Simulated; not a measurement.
# Ba2Tl5V3O12 (C2): further runs

Aim: see how the results for Ba2Tl5V3O12 move with the level of theory and the settings. Levels: PBE+D4, PBE. Tasks: relaxation of cell and atoms.

All numbers are computed with an electronic-structure code; they aren't measurements. Logs are shortened: lines on timing, memory, paths and dates and some standing lists are left out, and cuts for length are marked.

**1. The structure**

Symmetry: C2, No. 5, monoclinic system. Conventional cell: a = 12.980 Å, b = 13.354 Å, c = 6.079 Å, α = 90.00°, β = 109.30°, γ = 90.00°. Around Ba (site symmetry 2) lie 6 O at 2.58 to 2.76 Å. Ba (site symmetry 2) has 8 O at 2.76 to 3.03 Å as nearest neighbours. V (site symmetry 1) is surrounded by 4 O at 1.72 to 1.75 Å. V (site symmetry 2) has 4 O at 1.71 to 1.76 Å as nearest neighbours. Tl (site symmetry 1) is surrounded by 3 O at 2.57 to 2.74 Å. Around Tl (site symmetry 2) lie 4 O at 2.66 to 2.69 Å. Tl (site symmetry 1) is surrounded by 3 O at 2.55 to 2.75 Å. Around O (site symmetry 1) lie 1 V at 1.75 Å.

The cell was built by a generator and needn't be a form met in nature.

**2. Relaxation of cell and atoms, PBE+D4, collinear spin, ferromagnetic start**

input.yaml

```yaml
crystal:
  lattice:
    - [6.49009, -6.67692, 0.0]
    - [6.49009, 6.67692, 0.0]
    - [-2.00957, 0.0, 5.7376]
  atoms:
    - { symbol: Ba, position: [0.47917, 0.52083, 0.0] }
    - { symbol: Ba, position: [0.79264, 0.20736, 0.0] }
    - { symbol: V, position: [0.65694, 0.94605, 0.25735], spin: 2.0 }
    - { symbol: V, position: [0.05395, 0.34306, 0.74265], spin: 2.0 }
    - { symbol: V, position: [0.57442, 0.42558, 0.5], spin: 2.0 }
    - { symbol: Tl, position: [0.49835, 0.85629, 0.63726] }
    - { symbol: Tl, position: [0.14371, 0.50165, 0.36274] }
    - { symbol: Tl, position: [0.01508, 0.98492, 0.5] }
    - { symbol: Tl, position: [0.30964, 0.12677, 0.21892] }
    - { symbol: Tl, position: [0.87323, 0.69036, 0.78108] }
    - { symbol: O, position: [0.0039, 0.26325, 0.44275] }
    - { symbol: O, position: [0.59719, 0.60676, 0.67706] }
    - { symbol: O, position: [0.91333, 0.4282, 0.84635] }
    - { symbol: O, position: [0.52536, 0.79943, 0.20594] }
    - { symbol: O, position: [0.68766, 0.41628, 0.31356] }
    - { symbol: O, position: [0.09251, 0.20316, 0.88601] }
    - { symbol: O, position: [0.58372, 0.31234, 0.68644] }
    - { symbol: O, position: [0.79684, 0.90749, 0.11399] }
    - { symbol: O, position: [0.5718, 0.08667, 0.15365] }
    - { symbol: O, position: [0.20057, 0.47464, 0.79406] }
    - { symbol: O, position: [0.73675, 0.9961, 0.55725] }
    - { symbol: O, position: [0.39324, 0.40281, 0.32294] }
hamiltonian:
  xc: pbe
  pseudopotentials: { kind: paw }
  dispersion: d4
magnetization:
  spin_polarized: true
kpoints:
  mp_grid: { grid: [2, 2, 4] }
scf:
  occupations: { method: fermi_dirac, width: 0.05 }
output:
  forces: true
  stress: true
  eigenvalues: true
  write_density: true
  write_potential: true
  elf: true
  volumetric_format: npy
relax:
  f_tol: 0.01
  max_steps: 40
  cell: { stress_tol: 0.05 }
```

Potentials or basis: built-in PAW.

On the command line:

```
dft run input.yaml --threads 8 --pin off --max-ram 20480MiB --backend cpu --events-out ev --progress --plain --runs-dir out
```

What it wrote:

```text
Warning: RAYON_NUM_THREADS=8 ignored (pool sized by the plan → 8); use --threads N
Engine: dft, x86_64-unknown-linux-gnu
Pseudopotentials: kind: paw
Pseudopotential: Ba, paw, valence charge 10, recommended cutoff 420 eV (normal), Ba.paw
Pseudopotential: V, paw, valence charge 13, recommended cutoff 420 eV (normal), V.paw
Pseudopotential: Tl, paw, valence charge 13, recommended cutoff 420 eV (normal), Tl.paw
Pseudopotential: O, paw, valence charge 6, recommended cutoff 420 eV (normal), O.paw
Functional definition: PBE
  parameter kappa = 0.804
  parameter beta = 0.06672455060314922
  exchange = pbe_x(kappa = kappa, mu = beta*pi^2/3)
  correlation = pbe_c(beta = beta)
Crystal: 22 atoms, lattice volume = 497.264 Å³
Basis set: ecut = 420 eV, 9759 PW (Γ), exchange–correlation on 128×128×90 points (8 copies of the dense FFT grid, shifted against one another)
Bands: 123, of which v1, the nominal top of the filled ones, is band 98 counted from 1 (97 counted from 0)
Symmetry: 2 space group operations
Space group: C2 (ITA 5), of the structure as read, at distance tolerance 7.9e-5 Å
Magnetic group: BNS 5.13 (UNI 20), of the structure as read, at distance tolerance 7.9e-5 Å
k-points: 9 of 16 (time reversal used)
Non-local potential: Ba, projectors of the file, l = 0: 3, l = 1: 2, l = 2: 2, l = 3: 2
Non-local potential: V, projectors of the file, l = 0: 3, l = 1: 2, l = 2: 3, l = 3: 1
Non-local potential: Tl, projectors of the file, l = 0: 2, l = 1: 2, l = 2: 2, l = 3: 1
Non-local potential: O, projectors of the file, l = 0: 2, l = 1: 2, l = 2: 1
PAW form: soft (Blöchl's): semilocal exchange-correlation on the pseudo side does not see the compensation charge
PAW one-centre angular grid: Ba, 194 points (default); XC on 64 Gauss nodes
PAW one-centre angular grid: V, 590 points (default); XC on 64 Gauss nodes
PAW one-centre angular grid: Tl, 590 points (default); XC on 64 Gauss nodes
PAW one-centre angular grid: O, 110 points (default); XC on 64 Gauss nodes
[... 362 lines left out ...]
  max |Σ_I F_I| component: 2.25e-6 eV/Å
--- Stress (GPa, compression-positive) ---
       -0.018957       0.000000      -0.003691
        0.000000      -0.022356       0.000000
       -0.003691       0.000000      -0.009095
  P = ⅓ Tr σ = -0.0168 GPa (-0.168 kbar)
--- Band table (eV; the first three rows and the last of 18) ---
  k-point 0 ↑: bands = ["-58.9565", "-58.8824", "-58.8824", "-32.9370", "-32.9056", "-32.8812", "-32.8795", "-32.8794", "-32.8377", "-32.8377", "-32.8021", "-32.8020", "-20.1951", "-20.1549", "-11.8642", "-11.8015", "-11.7590", "-11.6675", "-11.3850", "-11.3747", "-11.3250", "-11.3085", "-11.2508", "-11.2452", "-11.1414", "-10.9809", "-5.5553", "-5.4436", "-5.4346", "-5.3669", "-5.3619", "-5.2591", "-5.0030", "-4.9896", "-4.9882", "-4.9518", "-4.9514", "-4.9361", "-4.9205", "-4.9122", "-4.8921", "-4.8800", "-4.8751", "-4.8474", "-4.8433", "-4.8221", "-4.7946", "-4.7656", "-4.7495", "-4.7453", "-4.7227", "-4.7036", "-4.7027", "-4.6811", "-4.6805", "-4.6656", "-4.6476", "-0.2989", "-0.1296", "0.0798", "0.2132", "0.4078", "1.3559", "1.5512", "1.6465", "1.6578", "1.7641", "1.8072", "1.8113", "1.8841", "1.9490", "1.9573", "2.0901", "2.1317", "2.2485", "2.4396", "2.4511", "2.5777", "2.7246", "2.8010", "2.8663", "2.9294", "3.0668", "3.2338", "3.2590", "3.3722", "3.4661", "3.4926", "3.6190", "3.7027", "3.8587", "3.9372", "3.9595", "4.0457", "4.1246", "4.2529", "4.3790", "4.4716", "7.2748", "7.9914", "8.0501", "8.1387", "8.2441", "8.3047", "8.3584", "8.5780", "8.7804", "8.7886", "9.0842", "9.1387", "9.4036", "9.4425", "9.5466", "9.5687", "9.6384", "9.8700", "9.9509", "10.1365", "10.3119", "10.3639", "10.3709", "10.6032", "10.7264"]
[... 3 lines left out ...]
--- Relaxed structure (13 steps of the walk, 9 accepted, 2 SCFs on fresh bases) ---
  F+E_penalty+E_count = -84685.46515920 eV   max|allowed force component| = 4.943e-3 eV/Å   (the final SCF, on the basis selected at the relaxed cell)
  cell:  # Å, volume = 469.7134 Å³
    - [6.375600257256072, -6.478382860117624, -0.022463704144506408]
    - [6.375600257256072, 6.478382860117624, -0.022463704144506408]
    - [-1.993978936790338, 0.0, 5.693135861760936]
  atoms:
    - { symbol: Ba, position: [0.4780726745637325, 0.5219273254362676, -8.673617379884035e-19] }
    - { symbol: Ba, position: [0.7950450499563257, 0.20495495004367437, -8.673617379884035e-19] }
    - { symbol: V, position: [0.6590275179882823, 0.9452752021871531, 0.2693819853588789] }
    - { symbol: V, position: [0.05472479781284689, 0.34097248201171776, 0.7306180146411212] }
    - { symbol: V, position: [0.5739286402833754, 0.4260713597166248, 0.5] }
    - { symbol: Tl, position: [0.4861633179364374, 0.8616398442458736, 0.6479187639982672] }
    - { symbol: Tl, position: [0.13836015575412647, 0.5138366820635627, 0.35208123600173297] }
    - { symbol: Tl, position: [0.026459602245351835, 0.9735403977546484, 0.5] }
    - { symbol: Tl, position: [0.3011623153948132, 0.11923953864693693, 0.22101396023692885] }
    - { symbol: Tl, position: [0.8807604613530631, 0.6988376846051869, 0.7789860397630709] }
    - { symbol: O, position: [0.008668847379769334, 0.2572510237155056, 0.4294026803696022] }
    - { symbol: O, position: [0.5944883701996114, 0.6110504505718527, 0.6795279259980761] }
    - { symbol: O, position: [0.9070349592181775, 0.4224080333983593, 0.8315578418109082] }
    - { symbol: O, position: [0.5170394646499388, 0.8037326809357681, 0.21573389794152978] }
    - { symbol: O, position: [0.6917834800952127, 0.41978618582575744, 0.3159877062671539] }
    - { symbol: O, position: [0.10152937706172999, 0.20002065744555095, 0.8781161369540859] }
    - { symbol: O, position: [0.5802138141742427, 0.3082165199047874, 0.6840122937328463] }
    - { symbol: O, position: [0.7999793425544492, 0.8984706229382702, 0.12188386304591392] }
    - { symbol: O, position: [0.5775919666016409, 0.09296504078182265, 0.1684421581890921] }
    - { symbol: O, position: [0.19626731906423212, 0.48296053535006145, 0.7842661020584705] }
    - { symbol: O, position: [0.7427489762844943, 0.9913311526202306, 0.5705973196303977] }
    - { symbol: O, position: [0.3889495494281474, 0.4055116298003887, 0.32047207400192396] }
```

Run time: 1.8 min. Hardware: 8 threads of AMD EPYC 9R45 (Zen 5), shared host; peak memory 2.7 GiB.

Results:

```
Free energy                            : -84685.4652 eV
Relaxed volume                         : 21.35 Å³/atom
Relaxed cell                           : a = 9.089 Å, b = 9.089 Å, c = 6.032 Å, α = 103.54°, β = 103.54°, γ = 90.92°
Space group after relaxing (to 0.05 Å) : C2 (No. 5)
Energy gained by relaxing              : 4.9 meV/atom
Ionic steps                            : 11
Pressure after relaxing                : 0.0 GPa
Largest force after relaxing           : 0.005 eV/Å
Band gap on the k mesh                 : 2.79 eV, indirect (least direct gap 2.80 eV)
Net moment                             : 0.00 μB per cell
Absolute moment                        : 0.00 μB per cell
```

Forces on the atoms (eV/Å):
```
Ba   0.000 -0.001  0.000
Ba   0.000 -0.001  0.000
V    0.000 -0.002  0.001
V    0.000 -0.002 -0.001
V    0.000  0.005  0.000
Tl   0.000 -0.001 -0.001
Tl   0.000 -0.001  0.001
Tl   0.000  0.000  0.000
Tl   0.000 -0.002  0.000
Tl   0.000 -0.002  0.000
O    0.000 -0.001  0.003
O   -0.003  0.000 -0.002
O    0.002  0.002  0.001
O    0.001  0.003  0.001
O    0.001  0.000 -0.001
O    0.000  0.001 -0.002
O   -0.001  0.000  0.001
O    0.000  0.001  0.002
O   -0.002  0.002 -0.001
O   -0.001  0.003 -0.001
O    0.000 -0.001 -0.003
O    0.003  0.000  0.002
```

Step by step:
| step | energy change (eV) | largest force (eV/Å) | volume (Å³) |
| --- | --- | --- | --- |
| 1 | 0.0000 | 0.0634 | 497.26 |
| 2 | -0.1118 | 0.0902 | 480.03 |
| 3 | -0.1348 | 0.0878 | 474.15 |
| 4 | -0.1409 | 0.0288 | 472.48 |
| 5 | -0.1418 | 0.0212 | 472.16 |
| 6 | -0.1418 | 0.0088 | 472.22 |
| 7 | -0.1058 | 0.0089 | 472.22 |
| 8 | -0.1118 | 0.0250 | 469.75 |
| 9 | -0.1121 | 0.0126 | 469.68 |
| 10 | -0.1121 | 0.0049 | 469.71 |
| 11 | -0.1074 | 0.0049 | 469.71 |

Final structure:
```
Ba V Tl O
1.0
     6.37560   -6.47838   -0.02246
     6.37560    6.47838   -0.02246
    -1.99398    0.00000    5.69314
Ba V Tl O
2 3 5 12
Direct
  0.47807 0.52193 0.00000
  0.79505 0.20495 0.00000
  0.65903 0.94528 0.26938
  0.05472 0.34097 0.73062
  0.57393 0.42607 0.50000
  0.48616 0.86164 0.64792
  0.13836 0.51384 0.35208
  0.02646 0.97354 0.50000
  0.30116 0.11924 0.22101
  0.88076 0.69884 0.77899
  0.00867 0.25725 0.42940
  0.59449 0.61105 0.67953
  0.90703 0.42241 0.83156
  0.51704 0.80373 0.21573
  0.69178 0.41979 0.31599
  0.10153 0.20002 0.87812
  0.58021 0.30822 0.68401
  0.79998 0.89847 0.12188
  0.57759 0.09297 0.16844
  0.19627 0.48296 0.78427
  0.74275 0.99133 0.57060
  0.38895 0.40551 0.32047
```

Levels at points of the mesh, in eV from the valence-band top:
Spin up:
| k point | band 94 | band 95 | band 96 | band 97 | band 98 | band 99 | band 100 | band 101 | band 102 | band 103 |
| --- | --- | --- | --- | --- | --- | --- | --- | --- | --- | --- |
| (0.00, 0.00, 0.00) | -0.44 | -0.36 | -0.23 | -0.11 | -0.01 | 2.79 | 3.51 | 3.56 | 3.65 | 3.76 |
| (0.00, 0.00, -0.50) | -0.38 | -0.28 | -0.26 | -0.18 | -0.10 | 3.15 | 3.30 | 3.45 | 3.51 | 3.70 |
| (0.00, -0.50, 0.00) | -0.49 | -0.34 | -0.24 | -0.10 | 0.00 | 3.17 | 3.39 | 3.48 | 3.66 | 3.77 |
| (0.00, -0.50, -0.50) | -0.37 | -0.29 | -0.26 | -0.18 | -0.07 | 3.24 | 3.29 | 3.32 | 3.44 | 3.71 |
| (-0.50, -0.50, 0.00) | -0.39 | -0.34 | -0.24 | -0.21 | -0.01 | 3.28 | 3.41 | 3.46 | 3.59 | 3.67 |
| (-0.50, -0.50, -0.50) | -0.35 | -0.31 | -0.20 | -0.13 | -0.10 | 3.22 | 3.28 | 3.42 | 3.65 | 3.69 |
Spin down:
| k point | band 94 | band 95 | band 96 | band 97 | band 98 | band 99 | band 100 | band 101 | band 102 | band 103 |
| --- | --- | --- | --- | --- | --- | --- | --- | --- | --- | --- |
| (0.00, 0.00, 0.00) | -0.44 | -0.36 | -0.23 | -0.11 | -0.01 | 2.79 | 3.51 | 3.56 | 3.65 | 3.76 |
| (0.00, 0.00, -0.50) | -0.38 | -0.28 | -0.26 | -0.18 | -0.10 | 3.15 | 3.30 | 3.45 | 3.51 | 3.70 |
| (0.00, -0.50, 0.00) | -0.49 | -0.34 | -0.24 | -0.10 | 0.00 | 3.17 | 3.39 | 3.48 | 3.66 | 3.77 |
| (0.00, -0.50, -0.50) | -0.37 | -0.29 | -0.26 | -0.18 | -0.07 | 3.24 | 3.29 | 3.32 | 3.44 | 3.71 |
| (-0.50, -0.50, 0.00) | -0.39 | -0.34 | -0.24 | -0.21 | -0.01 | 3.28 | 3.41 | 3.46 | 3.59 | 3.67 |
| (-0.50, -0.50, -0.50) | -0.35 | -0.31 | -0.20 | -0.13 | -0.10 | 3.22 | 3.28 | 3.42 | 3.65 | 3.69 |

Caveat: the plane-wave basis is chosen anew once the cell has moved, so the energies of steps on either side of that aren't comparable; the pressure holds a Pulay correction of +0.3 GPa for the finite cutoff; spin-orbit coupling is left out, which as a rule narrows the gap of such compounds by several tenths of an eV; the starting moments weren't kept.

**3. Relaxation of cell and atoms, PBE, collinear spin, ferromagnetic start, target pressure 10 GPa, at which the enthalpy is minimised**

input.yaml, as its differences from that of step 2:

```diff
@@ -31,3 +31,2 @@
   pseudopotentials: { kind: paw }
-  dispersion: d4
 magnetization:
@@ -49,2 +48,2 @@
   max_steps: 40
-  cell: { stress_tol: 0.05 }
+  cell: { stress_tol: 0.05, p_target: 10.0 }
```

Potentials or basis: built-in PAW.

On the command line:

```
dft run input.yaml --threads 8 --pin off --max-ram 20480MiB --backend cpu --events-out ev --progress --plain --runs-dir out
```

Wall time 8.1 min (8 threads of Intel Xeon Platinum 8259CL at 2.50GHz (Skylake/Cascade Lake), shared host); peak memory 2.7 GiB.

The run converged. Its results:

```yaml
Free_energy: -84678.3386 eV
Relaxed_volume: 15.93 Å³/atom
Relaxed_cell: a = 7.791 Å, b = 7.791 Å, c = 6.141 Å, α = 101.82°, β = 101.82°, γ = 98.18°
Space_group_after_relaxing_to_0.05_Å: C2 (No. 5)
Energy_change_on_relaxing_the_enthalpy_is_what_falls: +140.3 meV/atom
Ionic_steps: 19
Pressure_after_relaxing: 10.0 GPa
Largest_force_after_relaxing: 0.007 eV/Å
Band_gap_on_the_k_mesh: 2.13 eV, direct
Net_moment: 0.00 μB per cell
Absolute_moment: 0.00 μB per cell
```

Forces on the atoms (eV/Å):
```
Ba   0.000  0.001  0.000
Ba   0.000  0.007  0.000
V    0.002 -0.004  0.004
V   -0.002 -0.004 -0.004
V    0.000  0.000  0.000
Tl   0.000  0.002 -0.002
Tl   0.000  0.002  0.002
Tl   0.000 -0.002  0.000
Tl  -0.001  0.002 -0.002
Tl   0.001  0.002  0.002
O   -0.001  0.000  0.000
O    0.000 -0.004 -0.004
O   -0.002  0.003 -0.002
O    0.000 -0.002 -0.001
O   -0.002  0.000 -0.001
O    0.001 -0.001 -0.001
O    0.002  0.000  0.001
O   -0.001 -0.001  0.001
O    0.002  0.003  0.002
O    0.000 -0.002  0.001
O    0.001  0.000  0.000
O    0.000 -0.004  0.004
```

Step by step:
| step | energy change (eV) | largest force (eV/Å) | volume (Å³) |
| --- | --- | --- | --- |
| 1 | 0.0000 | 0.0050 | 497.26 |
| 2 | 1.3172 | 1.0645 | 428.25 |
| 3 | 1.6427 | 0.5803 | 406.90 |
| 4 | 2.1052 | 0.4108 | 386.74 |
| 5 | 2.3576 | 0.4552 | 376.83 |
| 6 | 2.5797 | 0.2982 | 367.80 |
| 7 | 2.7149 | 0.3865 | 360.35 |
| 8 | 3.0796 | 0.4412 | 351.40 |
| 9 | 2.9709 | 0.2702 | 351.79 |
| 10 | 3.0151 | 0.3620 | 350.97 |
| 11 | 2.9158 | 0.1233 | 352.20 |
| 12 | 2.9366 | 0.1531 | 351.83 |
| 13 | 2.9117 | 0.0228 | 352.20 |
| 14 | 2.9072 | 0.0065 | 352.28 |
| 15 | 2.9740 | 0.0064 | 352.28 |
| 16 | 3.1472 | 0.0417 | 349.37 |
| 17 | 3.0808 | 0.0159 | 350.45 |
| 18 | 3.0827 | 0.0066 | 350.42 |
| 19 | 3.0874 | 0.0066 | 350.42 |

Final structure:
```yaml
crystal:
  lattice:
    - [5.09926, -5.88758, -0.16789]
    - [5.09926, 5.88758, -0.16789]
    - [-1.72734, 0.00000, 5.89283]
  atoms:
    - { symbol: Ba, position: [0.49615, 0.50385, 0.00000] }
    - { symbol: Ba, position: [0.80747, 0.19253, 0.00000] }
    - { symbol: V, position: [0.63175, 0.93183, 0.32807] }
    - { symbol: V, position: [0.06817, 0.36825, 0.67193] }
    - { symbol: V, position: [0.59244, 0.40756, 0.50000] }
    - { symbol: Tl, position: [0.43946, 0.86169, 0.72792] }
    - { symbol: Tl, position: [0.13831, 0.56054, 0.27208] }
    - { symbol: Tl, position: [0.05361, 0.94639, 0.50000] }
    - { symbol: Tl, position: [0.25630, 0.07616, 0.15560] }
    - { symbol: Tl, position: [0.92384, 0.74370, 0.84440] }
    - { symbol: O, position: [0.02329, 0.23661, 0.39673] }
    - { symbol: O, position: [0.61044, 0.61553, 0.68023] }
    - { symbol: O, position: [0.88577, 0.42024, 0.76717] }
    - { symbol: O, position: [0.43267, 0.79091, 0.29603] }
    - { symbol: O, position: [0.73975, 0.45062, 0.32733] }
    - { symbol: O, position: [0.16465, 0.25016, 0.85262] }
    - { symbol: O, position: [0.54938, 0.26025, 0.67267] }
    - { symbol: O, position: [0.74984, 0.83535, 0.14738] }
    - { symbol: O, position: [0.57976, 0.11423, 0.23283] }
    - { symbol: O, position: [0.20909, 0.56733, 0.70397] }
    - { symbol: O, position: [0.76339, 0.97671, 0.60327] }
    - { symbol: O, position: [0.38447, 0.38956, 0.31977] }
```

Levels at points of the mesh, in eV from the valence-band top:
Spin up:
| k point | band 96 | band 97 | band 98 | band 99 | band 100 | band 101 |
| --- | --- | --- | --- | --- | --- | --- |
| (0.00, 0.00, 0.00) | -0.72 | -0.68 | -0.41 | 2.39 | 2.40 | 2.49 |
| (0.00, 0.00, -0.50) | -0.67 | -0.44 | -0.21 | 2.42 | 2.56 | 2.64 |
| (0.00, -0.50, 0.00) | -0.73 | -0.70 | -0.54 | 2.20 | 2.48 | 2.66 |
| (0.00, -0.50, -0.50) | -0.68 | -0.60 | 0.00 | 2.13 | 2.47 | 2.64 |
| (-0.50, -0.50, 0.00) | -0.73 | -0.71 | -0.21 | 2.35 | 2.49 | 2.60 |
| (-0.50, -0.50, -0.50) | -0.74 | -0.60 | -0.18 | 2.30 | 2.36 | 2.54 |
Spin down:
```tsv
k point	band 94	band 95	band 96	band 97	band 98	band 99	band 100	band 101	band 102	band 103
(0.00, 0.00, 0.00)	-0.79	-0.77	-0.72	-0.68	-0.41	2.39	2.40	2.49	2.68	2.69
(0.00, 0.00, -0.50)	-0.92	-0.80	-0.67	-0.44	-0.21	2.42	2.56	2.64	2.67	2.98
(0.00, -0.50, 0.00)	-0.95	-0.83	-0.73	-0.70	-0.54	2.20	2.48	2.66	2.71	2.81
(0.00, -0.50, -0.50)	-0.91	-0.76	-0.68	-0.60	0.00	2.13	2.47	2.64	2.75	2.78
(-0.50, -0.50, 0.00)	-0.90	-0.80	-0.73	-0.71	-0.21	2.35	2.49	2.60	2.68	2.77
(-0.50, -0.50, -0.50)	-0.94	-0.82	-0.74	-0.60	-0.18	2.30	2.36	2.54	2.57	2.91
```

Caveat: the volume moved by over 15 %; the plane-wave basis is chosen anew once the cell has moved, so the energies of steps on either side of that aren't comparable; the pressure holds a Pulay correction of +0.4 GPa for the finite cutoff; spin-orbit coupling is left out, which as a rule narrows the gap of such compounds by several tenths of an eV; the starting moments weren't kept. A k mesh can miss the band edges.
